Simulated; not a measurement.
# LiBC3: a trial structure relaxed, part 4 of 4

Where does LiBC3 go from the start given, tetragonal perovskite type (P4mm, No. 99)?

DFT PBE, scalar-relativistic, plane waves, PAW. The steps go on from the part before.

### Step 9. A first look at the start (the lower structure)

input.yaml

```yaml
crystal:
  lattice:
    - [2.9775993817, 0.0, 0.0]
    - [-1.0826163641, 3.6584689513, 0.0]
    - [-0.8987754781, -1.55204787, 3.4091967563]
  atoms:
    - { symbol: Li, position: [0.991167666, 0.9069327816, 0.957879964] }
    - { symbol: B, position: [0.1719441187, 0.6555565872, 0.4221686157] }
    - { symbol: C, position: [0.4893457656, 0.1385968586, 0.6439427247] }
    - { symbol: C, position: [0.6122689091, 0.4019874992, 0.4258576344] }
    - { symbol: C, position: [0.6952735406, 0.3569262734, 0.0501510611] }
basis:
  ecutwfc: 420
kpoints:
  mp_grid: { grid: [6, 6, 6] }
hamiltonian:
  xc: pbe
scf:
  occupations: { method: gaussian, width: 0.1 }
  lower_state_search: "off"
output:
  forces: true
  stress: true
  eigenvalues: true
```

Command:

```bash
> dft run input.yaml --threads 1 --pin off --max-ram 2560MiB --backend cpu --events-out ev --progress --plain --runs-dir out
```

The program printed (excerpt; [...] marks lines left out):

```text
[...]
SCF converged after 6 iterations
Free energy (F): -1111.516197 eV
[...]
E sigma→0 (E₀):  -1111.516197 eV
Entropy (-TS):   -0.000001 eV (-0.000 meV/atom)
Fermi energy:    8.808719 eV
[...]
--- Forces (eV/Å), atoms counted from 1 ---
  atom   1  Li    -0.00002185    -0.00054470    -0.00181716
  atom   2  B     -0.01215518    -0.00539814    -0.01199342
  atom   3  C      0.00245363    -0.00269214    -0.00306987
[...]
  atom   5  C      0.00436845     0.01018627     0.02014160
[...]
--- Stress (GPa, compression-positive) ---
       -0.073233      -0.049423      -0.022241
       -0.049428       0.001165      -0.025131
       -0.022233      -0.025138      -0.012104
  P = ⅓ Tr σ = -0.0281 GPa (-0.281 kbar)
--- Band table (eV; the first three rows and the last of 112) ---
  k-point 0: bands = ["-37.1274", "-9.4292", "-3.4281", "-0.9607", "1.4745", "2.9709", "4.4746", "5.1110", "6.6554", "9.9119", "13.0729", "15.7425", "17.2453", "17.8096"]
[...]
```

Wall time 5.6 s (1 thread of Arm Neoverse V1, shared host); peak memory 0.36 GiB.

From the probe: pressure 0.0 GPa, largest force 0.02 eV/Å, gap on this mesh 0.53 eV. The gap decides the next run's mesh: 14×10×10 points and a smearing of 0.02 eV.

### Step 10. Full relaxation (the lower structure)

Changes to input.yaml since step 9:

```diff
@@ -14,3 +14,3 @@
 kpoints:
-  mp_grid: { grid: [6, 6, 6] }
+  mp_grid: { grid: [14, 10, 10] }
 hamiltonian:
@@ -18,4 +18,3 @@
 scf:
-  occupations: { method: gaussian, width: 0.1 }
-  lower_state_search: "off"
+  occupations: { method: gaussian, width: 0.02 }
 output:
@@ -24 +23,6 @@
   eigenvalues: true
+relax:
+  adjacent_minimum: "off"
+  f_tol: 0.01
+  max_steps: 80
+  cell: { stress_tol: 0.05 }
```

Command:

```bash
> dft run input.yaml --threads 1 --pin off --max-ram 2560MiB --backend cpu --events-out ev --progress --plain --runs-dir out
```

The program printed:

```text
Warning: RAYON_NUM_THREADS=1 ignored (pool sized by the plan → 1); use --threads N
[... 10 set-up lines as earlier in the session ...]
Crystal: 5 atoms, lattice volume = 37.138 Å³
Basis set: ecut = 420 eV, 723 PW (Γ), exchange–correlation on 40×54×54 points (8 copies of the dense FFT grid, shifted against one another)
Bands: 14, of which v1, the nominal top of the filled ones, is band 9 counted from 1 (8 counted from 0)
[... 2 set-up lines as earlier in the session ...]
k-points: 704 of 1400 (time reversal used)
[... 10 set-up lines as earlier in the session ...]
SCF iter   1: F=—  HF=-1111.520382 eV  |F-HF|=—  |Δ(HF+E_count)|=         —  Δρ=1.17e-2  dr2=3.23e-2  ethr=1.77e-3  ⟨swp⟩=6.6  Hψ=55664  notcnv=0
preconditioner: auto → none  [insulator: Δε(μ)=0.240 eV  Ē_g=13.961 eV  σ=0.020 eV  W_gap=1.00  n_scr=10 (ndim 8)  ℏωp=24.4 eV  f_vac=0.000  D(μ)=0.00/eV (n_scr^D=0)  ε∞_Penn≈4.0]
SCF iter   2: F=—  HF=-1111.514540 eV  |F-HF|=—  |Δ(HF+E_count)|=   5.84e-3  Δρ=5.06e-3  dr2=4.73e-3  ethr=1.79e-4  ⟨swp⟩=2.0  Hψ=18304  notcnv=0  defer=704
SCF iter   3: F=—  HF=-1111.514216 eV  |F-HF|=—  |Δ(HF+E_count)|=   3.23e-4  Δρ=6.56e-4  dr2=7.40e-5  ethr=2.63e-5  ⟨swp⟩=2.9  Hψ=17378  notcnv=0  defer=704
SCF iter   4: F=—  HF=-1111.514232 eV  |F-HF|=—  |Δ(HF+E_count)|=   1.60e-5  Δρ=1.04e-4  dr2=1.66e-6  ethr=4.11e-7  ⟨swp⟩=2.4  Hψ=14376  notcnv=0  defer=704
iter 5 did not close the SCF: its close was put off for the readings that it lacked (scf_convergence_deferred on its scf_iter line)
SCF iter   5: F=-1111.514234 eV  HF=-1111.514234 eV  |F-HF|=2.95e-8  |Δ(HF+E_count)|=   1.60e-6  Δρ=1.98e-5  dr2=7.81e-8  ethr=9.22e-9  ⟨swp⟩=2.3  Hψ=14887  notcnv=0  defer=704
SCF iter   6: F=-1111.514234 eV  HF=-1111.514234 eV  |F-HF|=1.95e-9  |Δ(HF+E_count)|=   4.60e-8  Δρ=3.76e-6  dr2=2.99e-9  ethr=4.34e-10  ⟨swp⟩=6.7  Hψ=44108  notcnv=0
SCF 1 converged in 6 iterations: F = -1111.514234 eV  dr2 = 2.99e-9
relax step   1: F+E_penalty+E_count = -1111.51423385 eV  Δ(F+E_penalty+E_count) = +0.000e0 eV  max|allowed force component| = 1.235e-2 eV/Å  Δτ_max = 0.0000 Å  P = -0.014 GPa  Ω = 37.138 Å³  (6 SCF iters, dr2 threshold 1.00e-7 eV, accepted)
[... 2 set-up lines as earlier in the session ...]
iter 1 solved again at ethr=1.34e-8 eV; its pass at ethr=3.10e-3 eV (dr2=2.42e-6 eV) is discarded
SCF iter   1: F=—  HF=-1111.514248 eV  |F-HF|=—  |Δ(HF+E_count)|=         —  Δρ=8.68e-5  dr2=2.23e-6  ethr=1.34e-8  ⟨swp⟩=2.5  Hψ=69355  notcnv=0
preconditioner: auto → none  [insulator: Δε(μ)=0.217 eV  Ē_g=13.967 eV  σ=0.020 eV  W_gap=1.00  n_scr=12 (ndim 8)  ℏωp=24.4 eV  f_vac=0.000  D(μ)=0.00/eV (n_scr^D=0)  ε∞_Penn≈4.0]
SCF iter   2: F=—  HF=-1111.514242 eV  |F-HF|=—  |Δ(HF+E_count)|=   5.97e-6  Δρ=3.19e-5  dr2=1.91e-7  ethr=1.24e-8  ⟨swp⟩=2.3  Hψ=14460  notcnv=0
iter 3 did not close the SCF: its close was put off for the readings that it lacked (scf_convergence_deferred on its scf_iter line)
SCF iter   3: F=-1111.514242 eV  HF=-1111.514242 eV  |F-HF|=1.37e-9  |Δ(HF+E_count)|=   2.41e-8  Δρ=6.29e-6  dr2=4.68e-9  ethr=1.06e-9  ⟨swp⟩=2.4  Hψ=15738  notcnv=0
iter 4 did not close the SCF: its close was put off for the readings that it lacked (scf_convergence_deferred on its scf_iter line)
SCF iter   4: F=-1111.514242 eV  HF=-1111.514242 eV  |F-HF|=2.84e-11  |Δ(HF+E_count)|=   1.57e-9  Δρ=8.15e-7  dr2=9.67e-11  ethr=2.60e-11  ⟨swp⟩=2.0  Hψ=16122  notcnv=0
iter 5 did not close the SCF: its close was put off for the readings that it lacked (scf_convergence_deferred on its scf_iter line)
SCF iter   5: F=-1111.514242 eV  HF=-1111.514242 eV  |F-HF|=9.09e-13  |Δ(HF+E_count)|=  4.34e-11  Δρ=1.39e-7  dr2=3.74e-12  ethr=1.00e-12  ⟨swp⟩=2.2  Hψ=14329  notcnv=0
SCF iter   6: F=-1111.514242 eV  HF=-1111.514242 eV  |F-HF|=2.27e-13  |Δ(HF+E_count)|=  1.82e-12  Δρ=2.35e-8  dr2=9.93e-14  ethr=1.00e-12  ⟨swp⟩=1.0  Hψ=22529  notcnv=0
SCF 2 converged in 6 iterations: F = -1111.514242 eV  dr2 = 9.93e-14
relax step   2: F+E_penalty+E_count = -1111.51424192 eV  Δ(F+E_penalty+E_count) = -8.061e-6 eV  max|allowed force component| = 6.758e-3 eV/Å  Δτ_max = 0.0003 Å  P = -0.011 GPa  Ω = 37.138 Å³  energy of the carried Pulay correction = -1.167e-6 eV  (6 SCF iters, dr2 threshold 3.34e-8 eV, accepted)
[... 1 set-up line as earlier in the session ...]
iter 1 solved again at ethr=7.62e-8 eV; its pass at ethr=3.10e-3 eV (dr2=1.37e-5 eV) is discarded
SCF iter   1: F=—  HF=-1111.514245 eV  |F-HF|=—  |Δ(HF+E_count)|=         —  Δρ=1.67e-6  dr2=2.74e-10  ethr=7.62e-8  ⟨swp⟩=4.1  Hψ=82491  notcnv=0
eigensolver tolerance schedule: the retry pair's looser diagonalisation over-reported the residual by 50058.59 of it (diagonalisation noise at an unbounded share of the residual, at the tolerance the schedule requests for it); recorded, not acted on — ethr = c·dr2/N_el stays at c = 1.0e-1
SCF iter   2: F=—  HF=-1111.514240 eV  |F-HF|=—  |Δ(HF+E_count)|=   5.38e-6  Δρ=8.52e-7  dr2=9.29e-11  ethr=1.52e-12  ⟨swp⟩=3.6  Hψ=23573  notcnv=0
iter 3 did not close the SCF: its close was put off for the readings that it lacked (scf_convergence_deferred on its scf_iter line)
SCF iter   3: F=-1111.514240 eV  HF=-1111.514240 eV  |F-HF|=9.94e-11  |Δ(HF+E_count)|=  9.64e-11  Δρ=5.94e-7  dr2=3.51e-11  ethr=1.00e-12  ⟨swp⟩=1.0  Hψ=9856  notcnv=0
iter 4 did not close the SCF: its close was put off for the readings that it lacked (scf_convergence_deferred on its scf_iter line)
SCF iter   4: F=-1111.514240 eV  HF=-1111.514240 eV  |F-HF|=0.00e0  |Δ(HF+E_count)|=  1.12e-10  Δρ=6.66e-8  dr2=8.10e-13  ethr=1.00e-12  ⟨swp⟩=3.0  Hψ=15425  notcnv=0
iter 5 did not close the SCF: its close was put off for the readings that it lacked (scf_convergence_deferred on its scf_iter line)
SCF iter   5: F=-1111.514240 eV  HF=-1111.514240 eV  |F-HF|=6.82e-13  |Δ(HF+E_count)|=  4.55e-13  Δρ=4.11e-8  dr2=3.42e-13  ethr=1.00e-12  ⟨swp⟩=1.0  Hψ=9856  notcnv=0
iter 6 did not close the SCF: its close was put off for the readings that it lacked (scf_convergence_deferred on its scf_iter line)
SCF iter   6: F=-1111.514240 eV  HF=-1111.514240 eV  |F-HF|=0.00e0  |Δ(HF+E_count)|=  4.55e-13  Δρ=2.04e-8  dr2=6.38e-14  ethr=1.00e-12  ⟨swp⟩=1.0  Hψ=9856  notcnv=0
SCF iter   7: F=-1111.514240 eV  HF=-1111.514240 eV  |F-HF|=0.00e0  |Δ(HF+E_count)|=    0.00e0  Δρ=1.33e-8  dr2=3.04e-14  ethr=1.00e-12  ⟨swp⟩=2.0  Hψ=24472  notcnv=0
SCF 3 converged in 7 iterations: F = -1111.514240 eV  dr2 = 3.04e-14
relax step   3: F+E_penalty+E_count = -1111.51424002 eV  Δ(F+E_penalty+E_count) = +1.900e-6 eV  max|allowed force component| = 6.760e-3 eV/Å  Δτ_max = 0.0000 Å  P = -0.011 GPa  Ω = 37.138 Å³  stress off target by 6.11e-2 GPa  SCF on the basis re-selected at this cell (its energy is not comparable with the rows above)  (7 SCF iters)
basis re-selected at this cell: Δ(F+E_penalty+E_count) = +1.900e-6 eV, ΔP = -0.000 GPa vs the last step (what re-selecting the basis moved, of the pressure what is left beyond the Pulay correction that the steps carried, after the strain that the cell walked since its last selection, with what the two solves' SCF thresholds leave and, on support functions, any second-order correction that the steps lacked; it is no measure of the basis error at this ecutwfc). This SCF's stress stands 6.11e-2 GPa from its target on what of the cell is left free (relax.cell.stress_tol is 5.00e-2 GPa) and its largest allowed force component is 6.76e-3 eV/Å (relax.f_tol is 1.00e-2 eV/Å): not within both, so this SCF does not close the relaxation
iter 1 solved again at ethr=4.57e-9 eV; its pass at ethr=3.10e-3 eV (dr2=8.22e-7 eV) is discarded
SCF iter   1: F=—  HF=-1111.514248 eV  |F-HF|=—  |Δ(HF+E_count)|=         —  Δρ=5.19e-5  dr2=8.54e-7  ethr=4.57e-9  ⟨swp⟩=2.5  Hψ=69039  notcnv=0
SCF iter   2: F=—  HF=-1111.514242 eV  |F-HF|=—  |Δ(HF+E_count)|=   5.65e-6  Δρ=1.96e-5  dr2=8.38e-8  ethr=4.57e-9  ⟨swp⟩=2.8  Hψ=16497  notcnv=0
iter 3 did not close the SCF: its close was put off for the readings that it lacked (scf_convergence_deferred on its scf_iter line)
SCF iter   3: F=-1111.514242 eV  HF=-1111.514242 eV  |F-HF|=2.20e-10  |Δ(HF+E_count)|=   1.47e-8  Δρ=3.74e-6  dr2=2.06e-9  ethr=4.65e-10  ⟨swp⟩=2.6  Hψ=15606  notcnv=0
iter 4 did not close the SCF: its close was put off for the readings that it lacked (scf_convergence_deferred on its scf_iter line)
SCF iter   4: F=-1111.514242 eV  HF=-1111.514242 eV  |F-HF|=6.59e-12  |Δ(HF+E_count)|=  3.75e-10  Δρ=4.68e-7  dr2=3.81e-11  ethr=1.14e-11  ⟨swp⟩=2.2  Hψ=15611  notcnv=0
iter 5 did not close the SCF: its close was put off for the readings that it lacked (scf_convergence_deferred on its scf_iter line)
SCF iter   5: F=-1111.514242 eV  HF=-1111.514242 eV  |F-HF|=9.09e-13  |Δ(HF+E_count)|=  1.41e-11  Δρ=1.11e-7  dr2=1.80e-12  ethr=1.00e-12  ⟨swp⟩=1.0  Hψ=9858  notcnv=0
SCF iter   6: F=-1111.514242 eV  HF=-1111.514242 eV  |F-HF|=2.27e-13  |Δ(HF+E_count)|=  9.09e-13  Δρ=2.20e-8  dr2=1.52e-13  ethr=1.00e-12  ⟨swp⟩=2.0  Hψ=24010  notcnv=0
SCF 4 converged in 6 iterations: F = -1111.514242 eV  dr2 = 1.52e-13
relax step   4: F+E_penalty+E_count = -1111.51424194 eV  Δ(F+E_penalty+E_count) = -1.926e-6 eV  max|allowed force component| = 1.609e-3 eV/Å  Δτ_max = 0.0002 Å  P = -0.000 GPa  Ω = 37.138 Å³  energy of the carried Pulay correction = -1.014e-6 eV  (6 SCF iters, dr2 threshold 9.32e-9 eV, accepted)
iter 1 solved again at ethr=7.60e-8 eV; its pass at ethr=3.10e-3 eV (dr2=1.37e-5 eV) is discarded
SCF iter   1: F=—  HF=-1111.514248 eV  |F-HF|=—  |Δ(HF+E_count)|=         —  Δρ=1.37e-6  dr2=2.45e-10  ethr=7.60e-8  ⟨swp⟩=4.1  Hψ=82511  notcnv=0
eigensolver tolerance schedule: the retry pair's looser diagonalisation over-reported the residual by 55753.79 of it (diagonalisation noise at an unbounded share of the residual, at the tolerance the schedule requests for it); recorded, not acted on — ethr = c·dr2/N_el stays at c = 1.0e-1
SCF iter   2: F=—  HF=-1111.514242 eV  |F-HF|=—  |Δ(HF+E_count)|=   5.80e-6  Δρ=7.17e-7  dr2=8.53e-11  ethr=1.36e-12  ⟨swp⟩=3.7  Hψ=23827  notcnv=0
iter 3 did not close the SCF: its close was put off for the readings that it lacked (scf_convergence_deferred on its scf_iter line)
SCF iter   3: F=-1111.514242 eV  HF=-1111.514242 eV  |F-HF|=7.32e-11  |Δ(HF+E_count)|=  7.21e-11  Δρ=4.93e-7  dr2=3.22e-11  ethr=1.00e-12  ⟨swp⟩=1.0  Hψ=9856  notcnv=0
iter 4 did not close the SCF: its close was put off for the readings that it lacked (scf_convergence_deferred on its scf_iter line)
SCF iter   4: F=-1111.514242 eV  HF=-1111.514242 eV  |F-HF|=9.09e-13  |Δ(HF+E_count)|=  8.39e-11  Δρ=5.53e-8  dr2=2.11e-13  ethr=1.00e-12  ⟨swp⟩=2.5  Hψ=13209  notcnv=0
iter 5 did not close the SCF: its close was put off for the readings that it lacked (scf_convergence_deferred on its scf_iter line)
SCF iter   5: F=-1111.514242 eV  HF=-1111.514242 eV  |F-HF|=0.00e0  |Δ(HF+E_count)|=  1.36e-12  Δρ=2.61e-8  dr2=1.55e-13  ethr=1.00e-12  ⟨swp⟩=1.0  Hψ=9856  notcnv=0
iter 6 did not close the SCF: its close was put off for the readings that it lacked (scf_convergence_deferred on its scf_iter line)
SCF iter   6: F=-1111.514242 eV  HF=-1111.514242 eV  |F-HF|=2.27e-13  |Δ(HF+E_count)|=  2.27e-13  Δρ=1.17e-8  dr2=2.16e-14  ethr=1.00e-12  ⟨swp⟩=1.0  Hψ=9856  notcnv=0
SCF iter   7: F=-1111.514242 eV  HF=-1111.514242 eV  |F-HF|=0.00e0  |Δ(HF+E_count)|=    0.00e0  Δρ=7.56e-9  dr2=1.03e-14  ethr=1.00e-12  ⟨swp⟩=1.9  Hψ=24058  notcnv=0
SCF 5 converged in 7 iterations: F = -1111.514242 eV  dr2 = 1.03e-14
relax step   5: F+E_penalty+E_count = -1111.51424216 eV  Δ(F+E_penalty+E_count) = -2.215e-7 eV  max|allowed force component| = 1.605e-3 eV/Å  Δτ_max = 0.0000 Å  P = -0.000 GPa  Ω = 37.138 Å³  stress off target by 7.58e-3 GPa  SCF on the basis re-selected at this cell (its energy is not comparable with the rows above)  (7 SCF iters)
basis re-selected at this cell: Δ(F+E_penalty+E_count) = -2.215e-7 eV, ΔP = -0.000 GPa vs the last step (what re-selecting the basis moved, of the pressure what is left beyond the Pulay correction that the steps carried, after the strain that the cell walked since its last selection, with what the two solves' SCF thresholds leave and, on support functions, any second-order correction that the steps lacked; it is no measure of the basis error at this ecutwfc). This SCF's stress stands 7.58e-3 GPa from its target on what of the cell is left free (relax.cell.stress_tol is 5.00e-2 GPa) and its largest allowed force component is 1.61e-3 eV/Å (relax.f_tol is 1.00e-2 eV/Å): within both
SCF converged after 7 iterations
Free energy (F): -1111.514242 eV
Harris-Foulkes:  -1111.514242 eV  (|F-HF|=0.00e0)
Internal energy: -1111.514242 eV  (E = F + TS)
E sigma→0 (E₀):  -1111.514242 eV
Fermi energy:    8.796237 eV
--- Per-component energies (eV) ---
  E_band       = -61.880996
  E_kinetic    = 344.018583
  E_local      = -436.826220  (includes V_loc(G=0)·N_el)
  E_nonlocal   = 58.744445
  E_hartree    = 119.471309
  E_xc         = -187.892656
  E_vxc        = -231.802353  (∫ρ·V_xc dr)
  E_paw        = -397.023070  (= ΣΔE_a)
  E_vpaw       = -34.958105  (= ΣTr[D̂ρ^β])
  E_aug_tail   = 0.000036  (compensation charges beyond the density's cutoff)
  E_ewald      = -612.006668
  E_smearing   = -0.000000  (= −TS)
  E_closure    = -0.000000  (closes the sum)
  Σ components = -1111.514242   (vs F -1111.514242, Δ=0.00e0)
--- Forces (eV/Å), atoms counted from 1 ---
  atom   1  Li     0.00003107     0.00034354    -0.00046018
  atom   2  B     -0.00100407     0.00014573    -0.00101588
  atom   3  C     -0.00068776    -0.00096477    -0.00003785
  atom   4  C      0.00023020    -0.00112983     0.00031807
  atom   5  C      0.00143039     0.00160542     0.00119584
  max |Σ_I F_I| component: 1.67e-7 eV/Å
--- Stress (GPa, compression-positive) ---
       -0.000444       0.000876      -0.001717
        0.000870       0.005969       0.002837
       -0.001709       0.002830      -0.006483
  P = ⅓ Tr σ = -0.0003 GPa (-0.003 kbar)
--- Band table (eV; the first three rows and the last of 704) ---
  k-point 0: bands = ["-37.1271", "-9.4290", "-3.4280", "-0.9605", "1.4762", "2.9729", "4.4736", "5.1106", "6.6530", "9.9104", "13.0723", "15.7431", "17.2461", "17.8095"]
  k-point 1: bands = ["-37.1270", "-9.3532", "-3.8614", "-0.6281", "1.2855", "3.2313", "4.5278", "5.2050", "6.6210", "9.9022", "13.3724", "15.5889", "17.0138", "17.7149"]
  k-point 2: bands = ["-37.1267", "-9.1276", "-4.7379", "-0.1244", "1.0321", "3.6626", "4.6946", "5.5378", "6.5636", "9.9216", "14.0747", "15.1419", "16.6642", "17.5078"]
  k-point 703: bands = ["-37.1142", "-6.6339", "-6.0137", "-1.4062", "0.6613", "1.6872", "2.4059", "5.6066", "7.5147", "11.1577", "13.4962", "14.8299", "16.4795", "18.4115"]
--- Relaxed structure (3 steps of the walk, 3 accepted, 2 SCFs on fresh bases) ---
  F+E_penalty+E_count = -1111.51424216 eV   max|allowed force component| = 1.605e-3 eV/Å   (the final SCF, on the basis selected at the relaxed cell)
  cell:  # Å, volume = 37.1380 Å³
    - [2.9778990818976094, 8.934930878139455e-5, -0.0003141072804853164]
    - [-1.0826155509168174, 3.6580785984710795, -4.421643677897391e-5]
    - [-0.8992721503936681, -1.55207064801974, 3.409351657707037]
  atoms:
    - { symbol: Li, position: [0.9911769357117525, 0.9069472383470356, 0.9578170858476799] }
    - { symbol: B, position: [0.17182645000639435, 0.6554544438706935, 0.4221310817715338] }
    - { symbol: C, position: [0.48945547111968624, 0.13859339215156982, 0.64399213038866] }
    - { symbol: C, position: [0.6122345650175436, 0.40196996281008723, 0.42585240824563575] }
    - { symbol: C, position: [0.6953065781446232, 0.3570349628206139, 0.05020729364649094] }
```

It took 3.7 min on 1 thread of Arm Neoverse V1, shared host; peak memory 0.74 GiB.

The steps of the relaxation:

| step | energy from step 1 (eV/cell) | largest force component (eV/Å) | pressure (GPa) | volume (Å³) |
| --- | --- | --- | --- | --- |
| 1 | 0.0000 | 0.0123 | -0.01 | 37.14 |
| 2 | 0.0000 | 0.0068 | -0.01 | 37.14 |
| 3 | 0.0000 | 0.0068 | -0.01 | 37.14 |
| 4 | 0.0000 | 0.0016 | 0.00 | 37.14 |
| 5 | 0.0000 | 0.0016 | 0.00 | 37.14 |

Step 1 is the start. Steps 3, 5 each repeat the geometry before them on a plane-wave basis chosen anew, so the energy can jump there without any move.

|  | before | after | change |
| --- | --- | --- | --- |
| a (Å) | 2.978 | 2.978 | 0.0 % |
| b (Å) | 3.815 | 3.815 | 0.0 % |
| c (Å) | 3.852 | 3.852 | 0.0 % |
| β (°) | 103.49 | 103.51 | 0.0 % |
| volume (Å³/atom) | 7.43 | 7.43 | 0.0 % |
| shortest distance (Å) | 1.395 | 1.395 | 0.0 % |
| space group (0.01 Å) | P1 | P1 | same |

### Step 11. Variant: structure, spin_polarized true

input.yaml

```yaml
crystal:
  lattice:
    - [2.9778990819, 8.93493e-05, -0.0003141073]
    - [-1.0826155509, 3.6580785985, -4.42164e-05]
    - [-0.8992721504, -1.552070648, 3.4093516577]
  atoms:
    - { symbol: Li, position: [0.9911769357, 0.9069472383, 0.9578170858], spin: 0.2 }
    - { symbol: B, position: [0.17182645, 0.6554544439, 0.4221310818], spin: 0.2 }
    - { symbol: C, position: [0.4894554711, 0.1385933922, 0.6439921304], spin: 0.2 }
    - { symbol: C, position: [0.612234565, 0.4019699628, 0.4258524082], spin: 0.2 }
    - { symbol: C, position: [0.6953065781, 0.3570349628, 0.0502072936], spin: 0.2 }
basis:
  ecutwfc: 420
kpoints:
  mp_grid: { grid: [14, 10, 10] }
hamiltonian:
  xc: pbe
scf:
  occupations: { method: gaussian, width: 0.02 }
output:
  forces: true
  eigenvalues: true
  stress: true
magnetization:
  spin_polarized: true
```

Command:

```bash
> dft run input.yaml --threads 1 --pin off --max-ram 2560MiB --backend cpu --events-out ev --progress --plain --runs-dir out
```

The program printed (excerpt; [...] marks lines left out):

```text
Warning: RAYON_NUM_THREADS=1 ignored (pool sized by the plan → 1); use --threads N
[...]
[... 5 set-up lines as earlier in the session ...]
[...]
Crystal: 5 atoms, lattice volume = 37.138 Å³
Basis set: ecut = 420 eV, 723 PW (Γ), exchange–correlation on 40×54×54 points (8 copies of the dense FFT grid, shifted against one another)
[...]
WARN: the starting moments were not kept: the SCF closed with an absolute magnetisation of 3.3e-6 μB, where they sum to 1 μB in size (5 sites). That is at most 0.1 of that sum. Measured as dr2_m measures the in/out step, that magnetisation stands 2.4e-12 eV from none, at or under the [...]
  atom   2  B     -0.00100472     0.00014424    -0.00101742
  atom   3  C     -0.00068775    -0.00096345    -0.00003886
  atom   4  C      0.00023033    -0.00113053     0.00031668
  atom   5  C      0.00143044     0.00160474     0.00119847
[...]
--- Stress (GPa, compression-positive) ---
       -0.000444       0.000872      -0.001718
        0.000866       0.005970       0.002838
       -0.001710       0.002830      -0.006486
  P = ⅓ Tr σ = -0.0003 GPa (-0.003 kbar)
--- Band table (eV; the first three rows and the last of 1408) ---
  k-point 0 ↑: bands = ["-37.1271", "-9.4290", "-3.4280", "-0.9605", "1.4762", "2.9729", "4.4736", "5.1106", "6.6530", "9.9104", "13.0723", "15.7431", "17.2461", "17.8095", "18.1405"]
[...]
```

Wall time 2.5 min (1 thread of Arm Neoverse V1, shared host); peak memory 1 GiB.

```
    run     ending  energy change  pressure (GPa)  gap (eV)  force (eV/Å)  cycles     time
step 10  converged              0             0.0      0.22          0.00       -  3.7 min
variant  converged   0.0 meV/atom             0.0      0.22          0.00      15  2.5 min
```


### Step 12. Ranking

The summary covers parts 1 to 4.

Formation energies count from the elements, computed with the same settings in runs not shown here.

| candidate | start | space group at the end | atoms | volume (Å³/atom) | energy above the lowest (meV/atom) | gap on the mesh (eV) | formation energy (eV/atom) |
| --- | --- | --- | --- | --- | --- | --- | --- |
| A' | from a rattle test | P1 | 5 | 7.43 | 0.0 | 0.22 | +0.384 |
| A | tetragonal perovskite type (P4mm, No. 99) | P4mm | 5 | 7.05 | 1398.1 | 0.00 | +1.782 |

**Reading.** A' (P1) is lowest, 1398 meV/atom under A. Other structures, not tried here, may lie lower. The lowest formation energy here, +0.38 eV/atom, is positive, so the elements lie lower than the structures tried; another structure of the compound can lie lower.
